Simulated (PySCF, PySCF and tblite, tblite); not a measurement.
**C8H13FS: telling isomers apart by computed NMR**

Aim: see whether computed shieldings tell isomers of C8H13FS apart.

Computed with tblite 0.8.0 (tight binding) and PySCF 2.14.0 (DFT, with response routines of our own); each step states its level. Atoms count from 0 throughout.

## (1) The starting structure

23 atoms, charge 0, multiplicity 1; geometry from: MMFF94s geometry. This is the first candidate.

Bonds of the start (Å): C0–H10 1.09, C0–H11 1.09, C0–H12 1.09, C0–S1 1.82, C2–C3 1.52, C2–C6 1.51, C2–H13 1.08, C3–C4 1.50, C3–C6 1.49, C3–F5 1.38, C4–H14 1.09, C4–H15 1.10, C4–H16 1.09, C6–C7 1.48, C6–C9 1.49, C7–C8 1.54, C7–H17 1.10, C7–H18 1.09, C8–C9 1.53, C8–H19 1.09, C8–H20 1.11, C9–H21 1.09, C9–H22 1.08, S1–C2 1.74.

## (2) GFN2-xTB relaxation, isomer A, conformer 1

The job: settings as JSON, then the geometry in Å.

```
{"job": {"xc": "GFN2-xTB", "basis": "xTB", "kind": "relax"}, "charge": 0, "multiplicity": 1}
C      3.205700     0.657200     0.868800
S      1.602600     1.517900     0.765600
C      0.513300     0.165100     0.715100
C      0.435900    -0.739500    -0.505500
C      0.287600    -2.220000    -0.283300
F      1.211600    -0.393500    -1.598200
C     -0.696400     0.184100    -0.193700
C     -1.180600     1.272400    -1.071000
C     -2.429700     1.255000    -0.175000
C     -2.083200    -0.187500     0.216000
H      3.220200     0.002000     1.742000
H      3.362700     0.062200    -0.030000
H      3.995000     1.397500     0.969100
H      0.375600    -0.302400     1.679200
H      1.272400    -2.669900    -0.182100
H     -0.299300    -2.458500     0.614600
H     -0.204200    -2.665600    -1.153700
H     -1.376800     0.940800    -2.106300
H     -0.650700     2.221700    -1.092400
H     -3.384600     1.388900    -0.686800
H     -2.391000     1.974700     0.663100
H     -2.251600    -0.433700     1.263000
H     -2.539000    -0.941800    -0.408700
```

Run with:

```bash
OMP_NUM_THREADS=1 python ens_run.py task.json out
```

One launch serves the whole session.

The log of the run:

```text
step      E/eV     max force
  0    -862.37721    2.156
  1    -862.49166    0.932
  2    -862.54036    0.533
  3    -862.56878    0.285
  4    -862.57955    0.273
  5    -862.58936    0.194
  6    -862.59352    0.169
  7    -862.59731    0.155
  8    -862.60181    0.276
  9    -862.60725    0.300
 10    -862.61160    0.185
 11    -862.61464    0.134
 12    -862.61723    0.131
 13    -862.62009    0.216
 14    -862.62328    0.221
 15    -862.62650    0.150
 16    -862.62950    0.128
 17    -862.63224    0.128
 18    -862.63460    0.128
 19    -862.63655    0.095
 20    -862.63831    0.105
 21    -862.64002    0.106
 22    -862.64159    0.118
 23    -862.64289    0.080
 24    -862.64395    0.086
 25    -862.64489    0.077
 26    -862.64581    0.064
 27    -862.64670    0.088
 28    -862.64765    0.100
 29    -862.64883    0.093
 30    -862.65029    0.109
 31    -862.65177    0.107
 32    -862.65304    0.067
 33    -862.65415    0.090
 34    -862.65533    0.096
 35    -862.65664    0.077
 36    -862.65781    0.068
 37    -862.65863    0.061
 38    -862.65931    0.055
 39    -862.66014    0.070
 40    -862.66112    0.076
 41    -862.66207    0.071
 42    -862.66283    0.072
 43    -862.66349    0.064
 44    -862.66418    0.078
 45    -862.66496    0.082
 46    -862.66585    0.099
 47    -862.66693    0.096
 48    -862.66787    0.072
 49    -862.66889    0.076
 50    -862.67018    0.091
 51    -862.67160    0.097
 52    -862.67299    0.087
 53    -862.67412    0.076
 54    -862.67499    0.071
 55    -862.67561    0.070
 56    -862.67582    0.094
 57    -862.67647    0.043
 58    -862.67679    0.033
 59    -862.67679    0.033
 60    -862.67690    0.030
 61    -862.67732    0.026
 62    -862.67744    0.027
 63    -862.67775    0.032
 64    -862.67789    0.034
 65    -862.67805    0.034
 66    -862.67820    0.033
 67    -862.67838    0.031
 68    -862.67854    0.035
 69    -862.67868    0.027
 70    -862.67879    0.031
 71    -862.67888    0.021
 72    -862.67894    0.019
 73    -862.67899    0.018
 74    -862.67905    0.019
 75    -862.67911    0.021
 76    -862.67917    0.017
 77    -862.67922    0.016
 78    -862.67928    0.019
 79    -862.67935    0.024
 80    -862.67945    0.026
 81    -862.67956    0.024
 82    -862.67968    0.022
 83    -862.67981    0.022
 84    -862.67995    0.029
 85    -862.68012    0.039
 86    -862.68031    0.036
 87    -862.68049    0.029
 88    -862.68064    0.027
 89    -862.68076    0.020
 90    -862.68087    0.022
 91    -862.68098    0.027
 92    -862.68108    0.026
 93    -862.68115    0.016
 94    -862.68120    0.016
 95    -862.68124    0.016
 96    -862.68128    0.018
 97    -862.68132    0.017
 98    -862.68135    0.016
 99    -862.68139    0.015
100    -862.68144    0.022
101    -862.68149    0.022
102    -862.68153    0.015
103    -862.68157    0.012
104    -862.68160    0.012
105    -862.68164    0.017
106    -862.68168    0.016
107    -862.68172    0.011
108    -862.68175    0.011
109    -862.68176    0.010
110    -862.68179    0.012
111    -862.68182    0.014
112    -862.68186    0.017
113    -862.68191    0.018
114    -862.68198    0.021
115    -862.68207    0.021
116    -862.68218    0.022
117    -862.68230    0.022
118    -862.68239    0.022
119    -862.68245    0.018
120    -862.68250    0.014
121    -862.68256    0.016
122    -862.68262    0.018
123    -862.68267    0.015
124    -862.68270    0.011
125    -862.68272    0.011
126    -862.68274    0.010
127    -862.68276    0.009
128    -862.68277    0.007
129    -862.68277    0.004
```

Gain 0.306 eV; displacement 0.35 Å root mean square.

GFN2-xTB relaxation, isomer A, conformer 2:

The job: settings as JSON, then the geometry in Å.

```
{"job": {"xc": "GFN2-xTB", "basis": "xTB", "kind": "relax"}, "charge": 0, "multiplicity": 1}
C      2.582200     1.956700     0.321800
S      2.089200     0.910600    -1.073400
C      1.106500    -0.278900    -0.259100
C      0.066800    -1.069400    -1.047800
C     -0.083400    -2.537500    -0.751800
F     -0.144600    -0.722900    -2.373200
C     -0.363700    -0.043500    -0.038200
C     -1.169500     1.162600    -0.345400
C     -2.233100     0.513100     0.559600
C     -1.109900    -0.280000     1.234400
H      1.686700     2.395800     0.791600
H      3.121300     1.375100     1.068100
H      3.210500     2.768500    -0.028300
H      1.636100    -0.815700     0.511500
H     -1.116300    -2.840400    -0.948700
H      0.572900    -3.107600    -1.407600
H      0.171100    -2.790200     0.277500
H     -1.489000     1.299800    -1.386800
H     -0.769400     2.100900     0.045000
H     -2.959000    -0.106300     0.029200
H     -2.784700     1.212400     1.214500
H     -0.663400     0.220000     2.102300
H     -1.361700    -1.295900     1.514900
```

The log of the run:

```text
step      E/eV     max force
  0    -862.33578    1.803
  1    -862.45122    0.882
  2    -862.49703    0.558
  3    -862.53256    0.280
  4    -862.53898    0.198
  5    -862.54442    0.184
  6    -862.54750    0.155
  7    -862.55161    0.154
  8    -862.55525    0.157
  9    -862.55870    0.137
 10    -862.56128    0.114
 11    -862.56346    0.131
 12    -862.56557    0.124
 13    -862.56770    0.120
 14    -862.56974    0.131
 15    -862.57167    0.101
 16    -862.57357    0.108
 17    -862.57555    0.099
 18    -862.57765    0.149
 19    -862.57990    0.145
 20    -862.58229    0.119
 21    -862.58460    0.106
 22    -862.58671    0.107
 23    -862.58876    0.139
 24    -862.59073    0.109
 25    -862.59259    0.127
 26    -862.59447    0.114
 27    -862.59636    0.111
 28    -862.59855    0.115
 29    -862.60153    0.129
 30    -862.60556    0.146
 31    -862.60984    0.145
 32    -862.61330    0.138
 33    -862.61621    0.116
 34    -862.61837    0.155
 35    -862.61946    0.167
 36    -862.62168    0.105
 37    -862.62305    0.100
 38    -862.62399    0.095
 39    -862.62513    0.096
 40    -862.62634    0.087
 41    -862.62738    0.056
 42    -862.62796    0.043
 43    -862.62838    0.046
 44    -862.62889    0.061
 45    -862.62954    0.067
 46    -862.63018    0.070
 47    -862.63079    0.068
 48    -862.63138    0.055
 49    -862.63205    0.048
 50    -862.63254    0.048
 51    -862.63327    0.049
 52    -862.63378    0.052
 53    -862.63430    0.056
 54    -862.63485    0.051
 55    -862.63532    0.046
 56    -862.63569    0.032
 57    -862.63569    0.032
 58    -862.63583    0.031
 59    -862.63615    0.034
 60    -862.63625    0.034
 61    -862.63652    0.031
 62    -862.63664    0.024
 63    -862.63676    0.024
 64    -862.63688    0.027
 65    -862.63708    0.029
 66    -862.63733    0.035
 67    -862.63758    0.033
 68    -862.63782    0.034
 69    -862.63808    0.039
 70    -862.63835    0.036
 71    -862.63859    0.030
 72    -862.63878    0.030
 73    -862.63895    0.031
 74    -862.63914    0.030
 75    -862.63934    0.025
 76    -862.63949    0.021
 77    -862.63960    0.024
 78    -862.63971    0.027
 79    -862.63983    0.028
 80    -862.63998    0.033
 81    -862.64012    0.029
 82    -862.64025    0.022
 83    -862.64039    0.024
 84    -862.64054    0.031
 85    -862.64071    0.033
 86    -862.64085    0.027
 87    -862.64098    0.023
 88    -862.64111    0.022
 89    -862.64124    0.030
 90    -862.64136    0.030
 91    -862.64144    0.019
 92    -862.64150    0.014
 93    -862.64154    0.015
 94    -862.64158    0.017
 95    -862.64163    0.015
 96    -862.64168    0.017
 97    -862.64173    0.016
 98    -862.64177    0.014
 99    -862.64181    0.016
100    -862.64187    0.017
101    -862.64193    0.021
102    -862.64200    0.020
103    -862.64207    0.020
104    -862.64215    0.019
105    -862.64222    0.021
106    -862.64230    0.020
107    -862.64237    0.021
108    -862.64242    0.018
109    -862.64246    0.017
110    -862.64252    0.021
111    -862.64259    0.029
112    -862.64266    0.025
113    -862.64271    0.016
114    -862.64275    0.018
115    -862.64278    0.014
116    -862.64281    0.012
117    -862.64283    0.012
118    -862.64287    0.017
119    -862.64291    0.020
120    -862.64296    0.019
121    -862.64303    0.020
122    -862.64310    0.020
123    -862.64317    0.017
124    -862.64322    0.014
125    -862.64327    0.014
126    -862.64331    0.013
127    -862.64335    0.012
128    -862.64338    0.014
129    -862.64341    0.015
130    -862.64345    0.013
131    -862.64348    0.014
132    -862.64352    0.020
133    -862.64356    0.023
134    -862.64361    0.017
135    -862.64366    0.020
136    -862.64370    0.018
137    -862.64374    0.016
138    -862.64378    0.018
139    -862.64381    0.012
140    -862.64384    0.010
141    -862.64386    0.011
142    -862.64387    0.012
143    -862.64389    0.009
144    -862.64390    0.008
145    -862.64391    0.006
146    -862.64392    0.005
147    -862.64392    0.005
148    -862.64393    0.007
149    -862.64394    0.008
150    -862.64394    0.006
151    -862.64395    0.005
152    -862.64396    0.006
153    -862.64396    0.008
154    -862.64398    0.009
155    -862.64400    0.010
156    -862.64402    0.010
157    -862.64405    0.010
158    -862.64407    0.012
159    -862.64410    0.011
160    -862.64412    0.008
161    -862.64414    0.009
162    -862.64415    0.006
163    -862.64416    0.006
164    -862.64416    0.006
165    -862.64417    0.009
166    -862.64419    0.008
167    -862.64420    0.006
168    -862.64420    0.006
169    -862.64421    0.005
170    -862.64421    0.007
171    -862.64422    0.007
172    -862.64423    0.007
173    -862.64423    0.005
174    -862.64423    0.004
```

Gain 0.308 eV; displacement 0.44 Å root mean square.

## (3) Shieldings, isomer A, conformer 1: PBE0/pcSseg-1 in chloroform

The job: settings as JSON, then the geometry in Å.

```
{"job": {"xc": "PBE0", "basis": "pcSseg-1", "solvent": "chloroform", "kind": "nmr", "pop": true}, "charge": 0, "multiplicity": 1}
C      3.257368     0.592845     0.720751
S      1.693749     1.510800     0.839764
C      0.552381     0.125631     0.800842
C      0.405330    -0.743223    -0.425067
C      0.264903    -2.237003    -0.300410
F      1.160154    -0.407981    -1.525151
C     -0.681431     0.211906    -0.056746
C     -1.125069     1.423935    -0.859294
C     -2.577564     1.133134    -0.442299
C     -2.111880    -0.103346     0.348785
H      3.319399    -0.122390     1.536284
H      3.308545     0.093939    -0.241782
H      4.053344     1.324979     0.804215
H      0.470935    -0.373863     1.760136
H      1.247907    -2.699603    -0.226882
H     -0.313539    -2.483220     0.584848
H     -0.239142    -2.634225    -1.179924
H     -0.925088     1.341652    -1.926085
H     -0.716745     2.364589    -0.495069
H     -3.246003     0.908817    -1.269771
H     -3.024290     1.909186     0.173515
H     -2.292872    -0.056538     1.421613
H     -2.485148    -1.053038    -0.032196
```

The log of the run:

```text
coarse grid: 19464 points
cycle   1  E = -809.8489857372  dE =  1.386e+00  |g| = 5.469e-01  |ddm| = 4.418e+00
cycle   2  E = -809.8292712785  dE =  1.971e-02  |g| = 6.802e-01  |ddm| = 9.273e-01
cycle   3  E = -809.9116119937  dE = -8.234e-02  |g| = 7.768e-02  |ddm| = 5.188e-01
cycle   4  E = -809.9126294470  dE = -1.017e-03  |g| = 3.184e-02  |ddm| = 9.417e-02
cycle   5  E = -809.9128501768  dE = -2.207e-04  |g| = 7.080e-03  |ddm| = 3.820e-02
cycle   6  E = -809.9128609456  dE = -1.077e-05  |g| = 2.395e-03  |ddm| = 1.036e-02
cycle   7  E = -809.9128621409  dE = -1.195e-06  |g| = 5.316e-04  |ddm| = 2.629e-03
final grid: 182856 points
cycle   8  E = -809.9845086308  dE = -6.133e-05  |g| = 1.123e-02  |ddm| = 4.606e-02
cycle   9  E = -809.9844912581  dE =  1.737e-05  |g| = 1.452e-02  |ddm| = 2.375e-02
cycle  10  E = -809.9845392325  dE = -4.797e-05  |g| = 1.371e-03  |ddm| = 1.352e-02
cycle  11  E = -809.9845395331  dE = -3.006e-07  |g| = 2.782e-04  |ddm| = 1.202e-03
cycle  12  E = -809.9845395456  dE = -1.250e-08  |g| = 7.431e-05  |ddm| = 2.838e-04
cycle  13  E = -809.9845395468  dE = -1.237e-09  |g| = 2.527e-05  |ddm| = 1.025e-04
cycle  14  E = -809.9845395470  dE = -1.569e-10  |g| = 4.465e-06  |ddm| = 3.115e-05
converged SCF energy = -809.9845395470

GIAO shielding tensors (ppm)
atom      isotropic    diamagn.    paramagn.     s11        s22        s33       span
  0 C      167.059     251.500     -84.441    149.500    164.009    187.668     38.168
  1 S      575.596    1058.406    -482.810    429.814    496.785    800.188    370.374
  2 C      146.364     254.925    -108.561    117.009    137.204    184.880     67.870
  3 C      100.518     246.722    -146.204     62.105     69.295    170.154    108.049
  4 C      166.193     249.507     -83.314    146.888    163.904    187.787     40.898
  5 F      393.220     476.569     -83.349    349.792    378.534    451.334    101.542
  6 C      155.088     253.186     -98.098    124.146    146.582    194.535     70.389
  7 C      164.527     245.469     -80.941    150.000    160.147    183.435     33.435
  8 C      172.064     256.385     -84.321    165.770    167.581    182.841     17.071
  9 C      160.875     247.061     -86.186    143.307    157.333    181.986     38.679
 10 H       29.358      30.172      -0.814     24.679     26.822     36.574     11.895
 11 H       29.197      31.399      -2.202     22.210     30.065     35.315     13.105
 12 H       29.897      28.560       1.337     24.397     26.211     39.084     14.687
 13 H       29.911      34.892      -4.981     22.608     29.978     37.146     14.538
 14 H       29.649      29.791      -0.142     24.778     28.033     36.134     11.356
 15 H       31.065      31.613      -0.547     26.560     29.317     37.319     10.759
 16 H       29.693      30.031      -0.338     25.036     27.326     36.716     11.680
 17 H       29.357      30.681      -1.325     25.085     28.331     34.654      9.569
 18 H       29.390      30.810      -1.420     24.242     30.045     33.884      9.642
 19 H       29.626      29.965      -0.339     25.959     26.408     36.510     10.551
 20 H       29.534      30.048      -0.514     25.846     26.514     36.243     10.397
 21 H       29.834      30.887      -1.053     25.767     27.653     36.082     10.315
 22 H       29.394      31.071      -1.677     24.952     28.536     34.695      9.743
```

Run time: 52 s. Hardware: 1 thread of AMD EPYC 7B13, shared host; peak memory 1.2 GiB.

In short: HOMO -6.34 eV, LUMO 0.89 eV; dipole 2.80 D.

## (4) Shieldings, isomer A, conformer 2: PBE0/pcSseg-1 in chloroform

The job: settings as JSON, then the geometry in Å.

```
{"job": {"xc": "PBE0", "basis": "pcSseg-1", "solvent": "chloroform", "kind": "nmr", "pop": false}, "charge": 0, "multiplicity": 1}
C      2.367027     2.003688     0.423286
S      2.033399     1.011365    -1.065313
C      1.086850    -0.287925    -0.267120
C      0.150207    -1.165000    -1.053673
C      0.077372    -2.646601    -0.796104
F      0.003737    -0.886666    -2.390408
C     -0.405600    -0.146189    -0.110716
C     -1.232881     1.068677    -0.495825
C     -2.039736     0.894615     0.803725
C     -1.227368    -0.367773     1.148906
H      1.429853     2.300313     0.884084
H      2.967737     1.424411     1.119192
H      2.917662     2.879505     0.097668
H      1.645860    -0.770352     0.527115
H     -0.880460    -3.031575    -1.141803
H      0.871684    -3.156024    -1.338456
H      0.182163    -2.846212     0.266197
H     -1.804536     0.930797    -1.411897
H     -0.667310     1.995051    -0.580393
H     -3.101950     0.718226     0.654900
H     -1.914701     1.708014     1.514890
H     -0.658010    -0.312831     2.076378
H     -1.805751    -1.290531     1.145445
```

The log of the run:

```text
coarse grid: 19464 points
cycle   1  E = -809.8476274510  dE =  1.386e+00  |g| = 5.504e-01  |ddm| = 4.442e+00
cycle   2  E = -809.8269959724  dE =  2.063e-02  |g| = 6.862e-01  |ddm| = 9.451e-01
cycle   3  E = -809.9109832716  dE = -8.399e-02  |g| = 7.709e-02  |ddm| = 5.318e-01
cycle   4  E = -809.9120254981  dE = -1.042e-03  |g| = 3.042e-02  |ddm| = 9.650e-02
cycle   5  E = -809.9122276610  dE = -2.022e-04  |g| = 7.354e-03  |ddm| = 3.724e-02
cycle   6  E = -809.9122393760  dE = -1.172e-05  |g| = 2.615e-03  |ddm| = 1.144e-02
cycle   7  E = -809.9122408302  dE = -1.454e-06  |g| = 5.272e-04  |ddm| = 3.009e-03
final grid: 182856 points
cycle   8  E = -809.9839344426  dE = -6.210e-05  |g| = 1.091e-02  |ddm| = 4.745e-02
cycle   9  E = -809.9839176012  dE =  1.684e-05  |g| = 1.411e-02  |ddm| = 2.374e-02
cycle  10  E = -809.9839633599  dE = -4.576e-05  |g| = 1.401e-03  |ddm| = 1.377e-02
cycle  11  E = -809.9839636927  dE = -3.328e-07  |g| = 2.651e-04  |ddm| = 1.359e-03
cycle  12  E = -809.9839637041  dE = -1.148e-08  |g| = 7.713e-05  |ddm| = 2.816e-04
cycle  13  E = -809.9839637054  dE = -1.305e-09  |g| = 2.817e-05  |ddm| = 1.200e-04
cycle  14  E = -809.9839637056  dE = -1.921e-10  |g| = 4.712e-06  |ddm| = 3.083e-05
converged SCF energy = -809.9839637056

GIAO shielding tensors (ppm)
atom      isotropic    diamagn.    paramagn.     s11        s22        s33       span
  0 C      166.192     251.206     -85.013    149.786    161.120    187.672     37.886
  1 S      576.473    1057.244    -480.770    442.384    513.187    773.849    331.465
  2 C      144.021     253.361    -109.340    117.440    130.892    183.731     66.291
  3 C      102.252     248.938    -146.686     65.286     71.182    170.286    105.000
  4 C      166.640     249.390     -82.750    145.791    165.844    188.284     42.493
  5 F      389.293     474.925     -85.632    349.455    372.710    445.716     96.262
  6 C      154.846     253.022     -98.176    122.986    145.001    196.552     73.566
  7 C      166.002     246.104     -80.102    153.319    161.847    182.840     29.521
  8 C      172.415     254.331     -81.916    165.935    168.872    182.438     16.503
  9 C      160.911     247.117     -86.206    143.983    157.710    181.041     37.058
 10 H       29.402      32.207      -2.805     22.948     29.618     35.640     12.692
 11 H       29.338      30.158      -0.820     24.218     26.880     36.916     12.698
 12 H       29.637      28.523       1.114     24.402     25.810     38.698     14.296
 13 H       30.208      34.558      -4.350     23.308     30.273     37.044     13.735
 14 H       29.782      29.663       0.118     25.130     27.431     36.785     11.655
 15 H       29.606      28.614       0.992     24.919     27.394     36.504     11.585
 16 H       31.054      31.329      -0.275     26.336     29.653     37.173     10.837
 17 H       29.438      30.768      -1.330     25.295     27.765     35.256      9.961
 18 H       29.444      31.151      -1.706     25.038     29.494     33.801      8.762
 19 H       29.581      29.959      -0.378     25.804     26.323     36.615     10.811
 20 H       29.542      30.613      -1.071     25.641     26.938     36.046     10.405
 21 H       29.939      31.608      -1.669     26.226     27.566     36.025      9.800
 22 H       29.369      31.380      -2.012     24.991     28.301     34.813      9.822
```

Wall time 53 s (1 thread of AMD EPYC 7B13, shared host); peak memory 1.3 GiB.

Key values: HOMO -6.35 eV, LUMO 0.90 eV; dipole 3.96 D.

(Continued in part 2 of 4.)
